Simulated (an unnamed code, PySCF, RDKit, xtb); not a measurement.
# CH3F3OSW: ranking a sample of isomers, part 2 of 2

A sample of isomers of CH3F3OSW is drawn. Aim: find which of them has the lowest free energy at 298.15 K, then its properties. The sample is small against all isomers, and the most stable one of this formula need not be in it. One structure proposed beforehand is put among the starts (marked given), to see whether the search confirms or beats it.

xtb, the unnamed code and PySCF; isolated molecules. Earlier steps stand in the parts before.

## 7. Vibrations and thermal terms

The lowest few in one piece go on as finalists. In this search the thermal terms come from GFN2-xTB at its own nearest minimum. The first, c295:

start.xyz

```xyz
10
c295
C      0.457788    -1.785770     0.308184
F     -1.174005     0.197041    -1.373789
F     -1.580905     2.387654    -0.295825
F      0.136595     1.911415     1.511040
O      0.568415    -0.396041     0.326878
S      1.366604     2.094340    -1.404441
W     -0.128726     1.222909    -0.199158
H      1.423788    -2.220145     0.007620
H      0.188979    -2.155887     1.309537
H     -0.318830    -2.082746    -0.416484
```

Command:

```bash
$ xtb start.xyz --gfn 2 --ohess tight
```

Log, shortened:

```text
* xtb version 6.7.1
[...]
          :  # basis functions                  43          :
[...]
          :  # electrons                        46          :
[...]
          :  Hamiltonian                  GFN2-xTB          :
[...]
          :  net charge                          0          :
          :  unpaired electrons                  0          :
[...]
   *** convergence criteria satisfied after 23 iterations ***
[...]
   *** GEOMETRY OPTIMIZATION CONVERGED AFTER 14 ITERATIONS ***
[...]
   *** convergence criteria satisfied after 4 iterations ***
[...]
         ::                     SUMMARY                     ::
         :::::::::::::::::::::::::::::::::::::::::::::::::::::
         :: total energy             -27.918670360262 Eh    ::
         :: gradient norm              0.000520282347 Eh/a0 ::
         :: HOMO-LUMO gap              3.175045454064 eV    ::
         ::.................................................::
         :: SCC energy               -28.011565422192 Eh    ::
         :: -> isotropic ES           -0.111467907863 Eh    ::
         :: -> anisotropic ES         -0.008095583341 Eh    ::
         :: -> anisotropic XC          0.002014163892 Eh    ::
         :: -> dispersion             -0.007548033161 Eh    ::
         :: repulsion energy           0.092895061930 Eh    ::
         :: add. restraining           0.000000000000 Eh    ::
         :: total charge              -0.000000000000 e     ::
         :::::::::::::::::::::::::::::::::::::::::::::::::::::
[...]
        23        2.0000           -0.4072211             -11.0811 (HOMO)
        24                         -0.2905399              -7.9060 (LUMO)
[...]
molecular dipole:
                 x           y           z       tot (Debye)
 q only:        0.587      -1.933       0.298
   full:       -0.590      -1.998       1.155       6.055
molecular quadrupole (traceless):
[...]
          | TOTAL ENERGY              -27.918670360512 Eh   |
          | TOTAL ENTHALPY            -27.861278548522 Eh   |
          | TOTAL FREE ENERGY         -27.910882844316 Eh   |
          | GRADIENT NORM               0.000519983691 Eh/α |
[...]
```

## 8. Thermal terms of the finalists

As xtb prints them, at 298.15 K, with its own treatment of low modes:

```tsv
label	SMILES	spin	lowest mode (cm⁻¹)	zero-point (kcal/mol)	G − E (kcal/mol)
c295	C[O][W]([F])([F])([F])=[S]	singlet	29	28.7	4.9
```

## 9. Last filter: a higher level

Each finalist gets a single point at CCSD(T)/def2-SVP + MP2/def2-TZVPP - MP2/def2-SVP.

c295, CCSD(T)/def2-SVP:

input.yaml

```yaml
crystal:
  periodic: [false, false, false]
  atoms:
    - symbol: C
      position_ang: [0.457788, -1.785770, 0.308184]
    - symbol: F
      position_ang: [-1.174005, 0.197041, -1.373789]
    - symbol: F
      position_ang: [-1.580905, 2.387654, -0.295825]
    - symbol: F
      position_ang: [0.136595, 1.911415, 1.511040]
    - symbol: O
      position_ang: [0.568415, -0.396041, 0.326878]
    - symbol: S
      position_ang: [1.366604, 2.094340, -1.404441]
    - symbol: W
      position_ang: [-0.128726, 1.222909, -0.199158]
    - symbol: H
      position_ang: [1.423788, -2.220145, 0.007620]
    - symbol: H
      position_ang: [0.188979, -2.155887, 1.309537]
    - symbol: H
      position_ang: [-0.318830, -2.082746, -0.416484]
basis:
  gaussian:
    orbitals: def2-SVP
correlation:
  method: ccsd_t
  frozen_orbitals: {O: 1, W: 0, H: 0, C: 1, F: 1, S: 5}
```

Command:

```bash
$ dft run input.yaml --threads 2 --pin off --max-ram 6090MiB --events-out events.jsonl --progress --plain --runs-dir runs
```

Log, shortened:

```text
Warning: RAYON_NUM_THREADS=2 ignored (pool sized by the plan → 2); use --threads N
Functional definition: HF
  name "HF"
[...]
1284 factors; integrals over basis functions are off by at most 1.2e-3 eV
[...]
mean field -23848.50361360 eV, -876.4163427033 hartree, gradient 5.2e-6 eV, S^2 0.000000; 0 other end points of the search recorded, 0 dependent functions left out
10 core orbitals not correlated: weight in the atoms' cores, before any rotation towards them, 1.000 or more for the frozen orbitals, at most 0.000 for the correlated occupied ones
reference -23848.50361360 eV, -876.4163427033 hartree; 27, 27 occupied and 98, 98 virtual orbitals, 1284 factors
second order -38.24867396 eV of doubles, -0.00000000 eV of singles
cycle   1  -35.67741472 eV  change     2.6e0 eV  update   2.9e-1
[...]
cycle  13  -37.58561948 eV  change   -4.7e-5 eV  update   1.2e-5
perturbative correction -1.47473577 eV, -0.0541955400 hartree
Total energy: -23887.56396885 eV, -877.8517842828 hartree
```

Wall time 96 s (2 threads of Arm Neoverse V1, shared host); peak memory 1.2 GiB.

## 10. c295 at MP2/def2-TZVPP

input.yaml

```yaml
crystal:
  periodic: [false, false, false]
  atoms:
    - {symbol: C, position_ang: [0.457788, -1.785770, 0.308184]}
    - {symbol: F, position_ang: [-1.174005, 0.197041, -1.373789]}
    - {symbol: F, position_ang: [-1.580905, 2.387654, -0.295825]}
    - {symbol: F, position_ang: [0.136595, 1.911415, 1.511040]}
    - {symbol: O, position_ang: [0.568415, -0.396041, 0.326878]}
    - {symbol: S, position_ang: [1.366604, 2.094340, -1.404441]}
    - {symbol: W, position_ang: [-0.128726, 1.222909, -0.199158]}
    - {symbol: H, position_ang: [1.423788, -2.220145, 0.007620]}
    - {symbol: H, position_ang: [0.188979, -2.155887, 1.309537]}
    - {symbol: H, position_ang: [-0.318830, -2.082746, -0.416484]}
basis:
  gaussian: {orbitals: def2-TZVPP}
magnetization: {spin_polarized: false}
correlation: {method: mp2, frozen_orbitals: {O: 1, W: 0, H: 0, C: 1, F: 1, S: 5}}
```

Command:

```bash
$ dft run input.yaml --threads 2 --pin off --max-ram 6090MiB --events-out events.jsonl --progress --plain --runs-dir runs
```

Log:

```text
Warning: RAYON_NUM_THREADS=2 ignored (pool sized by the plan → 2); use --threads N
Functional definition: HF
  name "HF"
  exchange = exact_x
  correlation = 0
1879 factors; integrals over basis functions are off by at most 1.0e-3 eV
mean field evaluation 1: about -23856.7372 eV, gradient 7.4e1 eV
mean field evaluation 2: about -23857.1266 eV, gradient 7.5e1 eV
mean field evaluation 4: about -23867.0225 eV, gradient 1.1e1 eV
mean field evaluation 8: about -23867.3407 eV, gradient 1.2e0 eV
mean field evaluation 16: about -23867.3457 eV, gradient 2.1e-6 eV
mean field -23867.34570825 eV, -877.1087769101 hartree, gradient 2.3e-6 eV, S^2 0.000000; 0 other end points of the search recorded, 0 dependent functions left out
10 core orbitals not correlated: weight in the atoms' cores, before any rotation towards them, 1.000 or more for the frozen orbitals, at most 0.000 for the correlated occupied ones
reference -23867.34570825 eV, -877.1087769101 hartree; 27, 27 occupied and 258, 258 virtual orbitals, 1879 factors
second order -50.31283183 eV of doubles, -0.00000000 eV of singles
Total energy: -23917.65854007 eV, -878.9577393765 hartree
```

Run time: 15 s. Hardware: 2 threads of Arm Neoverse V1, shared host; peak memory 0.91 GiB.

## 11. Free energies and the winner

Energies in kcal/mol from c295; G adds the thermal terms to the CCSD(T)/def2-SVP + MP2/def2-TZVPP - MP2/def2-SVP energy. The columns left of the relaxed level are at the tight-binding geometries.

```tsv
label	SMILES	spin	GFN2-xTB	r2SCAN-D4/def2-SVP	PBE0-D4/def2-SVP	HF/def2-SVP	MP2/def2-SVP	CCSD(T)/def2-SVP + MP2/def2-TZVPP - MP2/def2-SVP	G	share at equilibrium	T1
c295	C[O][W]([F])([F])([F])=[S]	singlet	0.0	0.0	0.0	0.0	0.0	0.0	0.0	100.0 %	0.020
```

Lowest found: c295, `C[O][W]([F])([F])([F])=[S]`, a singlet. Bond lengths: C1–O5 1.394 Å, F2–W7 1.877 Å, F3–W7 1.864 Å, F4–W7 1.863 Å, O5–W7 1.839 Å, S6–W7 2.109 Å, C1–H8 1.101 Å, C1–H9 1.101 Å, C1–H10 1.103 Å. Some angles: C1–O5–W7 147.5°, F2–W7–F3 82.8°, F2–W7–F4 148.8°, F2–W7–O5 84.8°, F2–W7–S6 105.2°, F3–W7–F4 85.8°, F3–W7–O5 149.3°, F3–W7–S6 105.3°, F4–W7–O5 90.5°, F4–W7–S6 105.7°.

```xyz
10

C     0.4578   -1.7858    0.3082
F    -1.1740    0.1970   -1.3738
F    -1.5809    2.3877   -0.2958
F     0.1366    1.9114    1.5110
O     0.5684   -0.3960    0.3269
S     1.3666    2.0943   -1.4044
W    -0.1287    1.2229   -0.1992
H     1.4238   -2.2201    0.0076
H     0.1890   -2.1559    1.3095
H    -0.3188   -2.0827   -0.4165
```

## 12. Density, orbitals and dipole (PBE0/def2-SVPD)

Changes to input.yaml since step 10:

```diff
@@ -1 +1,4 @@
+basis:
+  gaussian:
+    orbitals: def2-SVPD
 crystal:
@@ -13,5 +16,4 @@
     - {symbol: H, position_ang: [-0.318830, -2.082746, -0.416484]}
-basis:
-  gaussian: {orbitals: def2-TZVPP}
-magnetization: {spin_polarized: false}
-correlation: {method: mp2, frozen_orbitals: {O: 1, W: 0, H: 0, C: 1, F: 1, S: 5}}
+hamiltonian:
+  xc: pbe0
+output: {forces: true, orbitals: {seedname: orbitals}}
```

Command:

```bash
$ dft run input.yaml --threads 2 --pin off --max-ram 6090MiB --events-out events.jsonl --progress --plain --runs-dir runs
```

Log, shortened:

```text
Warning: RAYON_NUM_THREADS=2 ignored (pool sized by the plan → 2); use --threads N
Functional definition: PBE0
  name "PBE0"
[...]
1732 factors; their error is unknown
[...]
mean field -23924.26646472 eV, -879.2005761281 hartree, gradient 6.9e-5 eV, S^2 0.000000; 0 other end points of the search recorded, 0 dependent functions left out
[...]
reference -23924.26650757 eV, -879.2005777030 hartree; 37, 37 occupied and 161, 161 virtual orbitals, 1732 factors
Total energy: -23924.26650757 eV, -879.2005777030 hartree
Atom 0 at     0.457788    -1.785770     0.308184 Å, force    -0.027283    -0.132515    -0.016809 eV/Å
Atom 1 at    -1.174005     0.197041    -1.373789 Å, force    -0.151703    -0.123625    -0.173650 eV/Å
Atom 2 at    -1.580905     2.387654    -0.295825 Å, force    -0.186877     0.146301    -0.024702 eV/Å
Atom 3 at     0.136595     1.911415     1.511040 Å, force     0.048506     0.101253     0.234946 eV/Å
Atom 4 at     0.568415    -0.396041     0.326878 Å, force     0.076363    -0.042104     0.050579 eV/Å
Atom 5 at     1.366604     2.094340    -1.404441 Å, force     0.066537     0.044793    -0.051266 eV/Å
Atom 6 at    -0.128726     1.222909    -0.199158 Å, force     0.165300    -0.099721    -0.024589 eV/Å
Atom 7 at     1.423788    -2.220145     0.007620 Å, force    -0.031936     0.033428     0.010770 eV/Å
Atom 8 at     0.188979    -2.155887     1.309537 Å, force     0.009986     0.038347    -0.037689 eV/Å
Atom 9 at    -0.318830    -2.082746    -0.416484 Å, force     0.031108     0.033842     0.032407 eV/Å
Dipole moment:     0.244805    -0.727042     0.123077 e Å
```

Wall time 12 s (2 threads of Arm Neoverse V1, shared host); peak memory 0.69 GiB.

## 13. Electronic excitations (TD-PBE0/def2-SVPD)

An in-house driver calls PySCF's response routines at TD-PBE0/def2-SVPD; it has no typed input.

Log:

```text
coarse grid: 48928 points
cycle   1  E = -878.8959867078  dE = -1.219e+01  |g| = 1.286e+00  |ddm| = 8.046e+00
cycle   2  E = -877.2111226086  dE =  1.685e+00  |g| = 3.304e+00  |ddm| = 3.278e+00
cycle   3  E = -879.1397320392  dE = -1.929e+00  |g| = 5.019e-01  |ddm| = 2.540e+00
cycle   4  E = -879.1817899413  dE = -4.206e-02  |g| = 2.625e-01  |ddm| = 6.769e-01
cycle   5  E = -879.1956241224  dE = -1.383e-02  |g| = 1.314e-01  |ddm| = 4.196e-01
cycle   6  E = -879.2001811921  dE = -4.557e-03  |g| = 4.637e-02  |ddm| = 1.723e-01
cycle   7  E = -879.2006010823  dE = -4.199e-04  |g| = 8.694e-03  |ddm| = 4.250e-02
cycle   8  E = -879.2006179382  dE = -1.686e-05  |g| = 2.059e-03  |ddm| = 1.175e-02
cycle   9  E = -879.2006186368  dE = -6.986e-07  |g| = 1.139e-03  |ddm| = 2.566e-03
final grid: 100680 points
cycle  10  E = -879.2005622006  dE =  3.074e-07  |g| = 2.170e-03  |ddm| = 5.106e-03
cycle  11  E = -879.2005598052  dE =  2.395e-06  |g| = 4.256e-03  |ddm| = 4.618e-03
cycle  12  E = -879.2005630252  dE = -3.220e-06  |g| = 2.305e-04  |ddm| = 3.093e-03
cycle  13  E = -879.2005630357  dE = -1.054e-08  |g| = 9.254e-05  |ddm| = 3.131e-04
cycle  14  E = -879.2005630381  dE = -2.367e-09  |g| = 2.586e-05  |ddm| = 1.209e-04
cycle  15  E = -879.2005630382  dE = -1.205e-10  |g| = 1.052e-05  |ddm| = 2.568e-05
converged SCF energy = -879.2005630382

Static polarisability (au): isotropic 82.440, principal 64.733 78.056 104.529

Singlet excitations
state   eV       nm        f      main configurations
  1   3.6512    339.6   0.00103   H->L 0.98
  2   3.9356    315.0   0.00016   H->L+1 0.78, H-1->L 0.18
  3   4.0054    309.5   0.00080   H-1->L 0.81, H->L+1 0.18
  4   4.4282    280.0   0.00090   H->L+2 0.53, H-1->L+1 0.42
  5   4.5865    270.3   0.00019   H-1->L+2 0.95
  6   5.2707    235.2   0.01294   H->L+3 0.33, H-3->L 0.32, H-2->L 0.27
  7   5.3242    232.9   0.00030   H-3->L 0.54, H->L+3 0.44
  8   5.4987    225.5   0.02448   H-2->L 0.39, H-1->L+1 0.21, H-3->L+2 0.14

Triplet excitations (Tamm-Dancoff, eV): 3.3560 3.5030 3.6231
```

The roots found:

```tsv
excited state	energy (eV)	strength
1	3.651	0.0010
2	3.936	0.0002
3	4.005	0.0008
4	4.428	0.0009
5	4.587	0.0002
6	5.271	0.0129
7	5.324	0.0003
8	5.499	0.0245
```

## 14. The cation at the same geometry (PBE0/def2-SVPD)

Changes to input.yaml since step 12:

```diff
@@ -1,4 +1,3 @@
 basis:
-  gaussian:
-    orbitals: def2-SVPD
+  gaussian: {orbitals: def2-SVPD}
 crystal:
@@ -16,4 +15,4 @@
     - {symbol: H, position_ang: [-0.318830, -2.082746, -0.416484]}
-hamiltonian:
-  xc: pbe0
-output: {forces: true, orbitals: {seedname: orbitals}}
+total_charge: 1
+magnetization: {spin_polarized: true, initial_magnetization: 1}
+hamiltonian: {xc: pbe0}
```

Command:

```bash
$ dft run input.yaml --threads 2 --pin off --max-ram 6090MiB --events-out events.jsonl --progress --plain --runs-dir runs
```

Log:

```text
Warning: RAYON_NUM_THREADS=2 ignored (pool sized by the plan → 2); use --threads N
Functional definition: PBE0
  name "PBE0"
  parameter a = 0.25
  parameter kappa = 0.804
  parameter beta = 0.06672455060314922
  exchange = (1 - a)*pbe_x(kappa = kappa, mu = beta*pi^2/3) + a*exact_x
  correlation = pbe_c(beta = beta)
1732 factors; their error is unknown
mean field evaluation 1: about -23894.1617 eV, gradient 7.2e1 eV
mean field evaluation 2: about -23696.2327 eV, gradient 2.3e2 eV
mean field evaluation 4: about -23910.5732 eV, gradient 2.9e1 eV
mean field evaluation 8: about -23913.6754 eV, gradient 6.6e-1 eV
mean field evaluation 16: about -23913.8632 eV, gradient 1.8e-2 eV
mean field evaluation 32: about -23913.8632 eV, gradient 4.1e-5 eV
mean field -23913.86316737 eV, -878.8182620024 hartree, gradient 2.5e-5 eV, S^2 0.777316; 4 other end points of the search recorded, 0 dependent functions left out
reference -23913.86321986 eV, -878.8182639312 hartree; 37, 36 occupied and 161, 162 virtual orbitals, 1732 factors
Total energy: -23913.86321986 eV, -878.8182639312 hartree
```

Run time: 55 s. Hardware: 2 threads of Arm Neoverse V1, shared host; peak memory 1.3 GiB.

Difference from the parent: 10.40 eV.

## 15. The anion at the same geometry (PBE0/def2-SVPD)

input.yaml

```yaml
crystal:
  periodic: [false, false, false]
  atoms:
    - symbol: C
      position_ang: [0.457788, -1.785770, 0.308184]
    - symbol: F
      position_ang: [-1.174005, 0.197041, -1.373789]
    - symbol: F
      position_ang: [-1.580905, 2.387654, -0.295825]
    - symbol: F
      position_ang: [0.136595, 1.911415, 1.511040]
    - symbol: O
      position_ang: [0.568415, -0.396041, 0.326878]
    - symbol: S
      position_ang: [1.366604, 2.094340, -1.404441]
    - symbol: W
      position_ang: [-0.128726, 1.222909, -0.199158]
    - symbol: H
      position_ang: [1.423788, -2.220145, 0.007620]
    - symbol: H
      position_ang: [0.188979, -2.155887, 1.309537]
    - symbol: H
      position_ang: [-0.318830, -2.082746, -0.416484]
basis:
  gaussian:
    orbitals: def2-SVPD
scf:
  lower_state_search: "off"
magnetization:
  spin_polarized: true
  initial_magnetization: 1
total_charge: -1
hamiltonian:
  xc: pbe0
```

Command:

```bash
$ dft run input.yaml --threads 2 --pin off --max-ram 6090MiB --events-out events.jsonl --progress --plain --runs-dir runs
```

Log, shortened:

```text
Warning: RAYON_NUM_THREADS=2 ignored (pool sized by the plan → 2); use --threads N
Functional definition: PBE0
  name "PBE0"
[...]
1732 factors; their error is unknown
[...]
mean field -23925.78831848 eV, -879.2565032223 hartree, gradient 3.6e-6 eV, S^2 0.755092; 0 other end points of the search recorded, 0 dependent functions left out
reference -23925.78836090 eV, -879.2565047811 hartree; 38, 37 occupied and 160, 161 virtual orbitals, 1732 factors
Total energy: -23925.78836090 eV, -879.2565047811 hartree
Checks for a lower state left out: stability, starts, cluster_reference, orbital_swaps, neighbouring_geometries, increment
```

It took 17 s on 2 threads of Arm Neoverse V1, shared host; peak memory 0.78 GiB.

Parent less the species with the added electron: 1.52 eV.

## 16. The triplet at the same geometry (PBE0/def2-SVPD)

Changes to input.yaml since step 15:

```diff
@@ -1 +1,4 @@
+basis:
+  gaussian:
+    orbitals: def2-SVPD
 crystal:
@@ -23,12 +26,7 @@
       position_ang: [-0.318830, -2.082746, -0.416484]
-basis:
-  gaussian:
-    orbitals: def2-SVPD
-scf:
-  lower_state_search: "off"
+hamiltonian:
+  xc: pbe0
 magnetization:
   spin_polarized: true
-  initial_magnetization: 1
-total_charge: -1
-hamiltonian:
-  xc: pbe0
+  initial_magnetization: 2
+total_charge: 0
```

Command:

```bash
$ dft run input.yaml --threads 2 --pin off --max-ram 6090MiB --events-out events.jsonl --progress --plain --runs-dir runs
```

Log:

```text
Warning: RAYON_NUM_THREADS=2 ignored (pool sized by the plan → 2); use --threads N
Functional definition: PBE0
  name "PBE0"
  parameter a = 0.25
  parameter kappa = 0.804
  parameter beta = 0.06672455060314922
  exchange = (1 - a)*pbe_x(kappa = kappa, mu = beta*pi^2/3) + a*exact_x
  correlation = pbe_c(beta = beta)
1732 factors; their error is unknown
mean field evaluation 1: about -23910.7891 eV, gradient 5.3e1 eV
mean field evaluation 2: about -23831.4363 eV, gradient 1.5e2 eV
mean field evaluation 4: about -23919.9816 eV, gradient 1.5e1 eV
mean field evaluation 8: about -23920.8277 eV, gradient 3.0e-1 eV
mean field evaluation 16: about -23921.0240 eV, gradient 1.6e-1 eV
mean field evaluation 32: about -23921.0253 eV, gradient 1.3e-3 eV
mean field evaluation 64: about -23920.8143 eV, gradient 3.1e0 eV
mean field -23921.02531954 eV, -879.0814662398 hartree, gradient 8.1e-6 eV, S^2 2.010423; 6 other end points of the search recorded, 0 dependent functions left out
reference -23921.02536273 eV, -879.0814678271 hartree; 38, 36 occupied and 160, 162 virtual orbitals, 1732 factors
Total energy: -23921.02536273 eV, -879.0814678271 hartree
```

It took 69 s on 2 threads of Arm Neoverse V1, shared host; peak memory 1.3 GiB.

It lies 3.24 eV above the singlet.

## 17. Results

What follows sums up all 2 parts.

| quantity | value |
| --- | --- |
| lowest structure found | C[O][W]([F])([F])([F])=[S], singlet |
| funnel | 10 starts, 7 minima at GFN2-xTB, 6 screening runs, 3 relaxed, 1 ranked |
| dipole moment (PBE0/def2-SVPD) | 3.73 D |
| HOMO energy (PBE0/def2-SVPD) | -8.50 eV |
| LUMO energy (PBE0/def2-SVPD) | -3.27 eV |
| HOMO–LUMO gap (PBE0/def2-SVPD) | 5.24 eV |
| lowest excitation (TD-PBE0/def2-SVPD) | 3.65 eV (f = 0.001) |
| strongest of the states computed, same level | 5.50 eV (f = 0.024) |
| lowest triplet excitation, same level, Tamm-Dancoff | 3.36 eV |
| vertical ionisation energy | 10.40 eV |
| vertical electron affinity | 1.52 eV |
| vertical triplet less singlet | +3.24 eV |

The search ends on `C[O][W]([F])([F])([F])=[S]`. Only this structure reached the final ranking, so no rival was compared at the last level. Spin-orbit coupling, which matters for elements this heavy, is left out. The structure proposed beforehand is the winner. The search is not exhaustive (a finite list of starts, one conformer a finalist), so a lower isomer can't be ruled out. Only 1 drawn pattern was tried, so whole families of isomers are missing, and the result ranks this sample alone.
